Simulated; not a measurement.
## CH5FGeO, SMILES FC[O][GeH3]: a rigid scan of one bond length

Run with an electronic-structure code through its Python package.

`run_scan.py`:
```python
from dataclasses import dataclass

import dft
import numpy as np


@dataclass(frozen=True)
class Options:
    basis_set: str = "def2-SVP"
    xc: str = "hf"


cfg = Options()

GEOMETRY = """
F     0.20580    1.09930   -1.53950
C     0.86030    0.91630   -0.38230
O     0.88560   -0.45400   -0.10810
Ge   -0.65360   -0.98100    0.40320
H     1.90220    1.27930   -0.54710
H     0.42540    1.52060    0.45660
H    -1.70880   -0.75370   -0.74360
H    -0.65330   -2.48670    0.73830
H    -1.17500   -0.18620    1.70550
"""


def main() -> None:
    mol = dft.Crystal.molecule()
    for line in GEOMETRY.strip().splitlines():
        symbol, *xyz = line.split()
        mol = mol.atom(symbol, [float(v) for v in xyz])

    symbols = [site.symbol for site in mol.cartesian_sites]
    start = np.array([site.position_ang for site in mol.cartesian_sites])
    axis = (start[6] - start[3]) / np.linalg.norm(start[6] - start[3])
    moving = [6]
    lengths, energies = [1.34, 1.45, 1.57, 1.73, 1.97, 2.36, 2.83, 3.46], []
    for length in lengths:
        xyz = start.copy()
        xyz[moving] += (length - np.linalg.norm(start[6] - start[3])) * axis
        point = dft.Crystal.molecule()
        for symbol, xyz in zip(symbols, xyz):
            point = point.atom(symbol, xyz.tolist())
        calculation = (
            point.calculation()
            .basis(gaussian=cfg.basis_set)
            .functional(cfg.xc)
            .spin("collinear")
        )
        data = calculation.run(threads=1).report
        energies.append(data["free_energy_ev"])
        print(f"r = {length:6.3f} A  E = {energies[-1]:.5f} eV  <S^2> = {abs(data['mean_field']['state']['spin_squared']):.3f}")

    print("energy above the lowest point (eV):", [round(e - min(energies), 3) for e in energies])


if __name__ == "__main__":
    main()
```

```console
$ python run_scan.py
r =  1.340 A  E = -62313.63259 eV  <S^2> = 0.000
r =  1.450 A  E = -62314.01727 eV  <S^2> = 0.000
r =  1.570 A  E = -62314.07115 eV  <S^2> = 0.000
r =  1.730 A  E = -62313.79708 eV  <S^2> = 0.000
r =  1.970 A  E = -62313.04083 eV  <S^2> = 0.000
r =  2.360 A  E = -62311.76983 eV  <S^2> = 0.393
r =  2.830 A  E = -62311.22270 eV  <S^2> = 0.824
r =  3.460 A  E = -62311.06716 eV  <S^2> = 0.968
energy above the lowest point (eV): [0.439, 0.054, 0.0, 0.274, 1.03, 2.301, 2.848, 3.004]
```

Caveats:
- Total energies depend on the basis set; only differences at equal settings carry meaning.
- The rest of the molecule is held rigid at a force-field or estimated start geometry, and the basis set is modest; single-reference methods fail as a bond breaks.
- The expectation value of S² is noticeably off S(S+1) in at least one run, so that state is spin-contaminated.
- Hartree-Fock leaves correlation out, so bond, atomisation and ionisation energies come out well too low.
- Finished in 25 s on 1 thread of Arm Neoverse V1 (shared host), peak memory 0.35 GiB.

(Lines on the test bed's own set-up are left out of the output.)
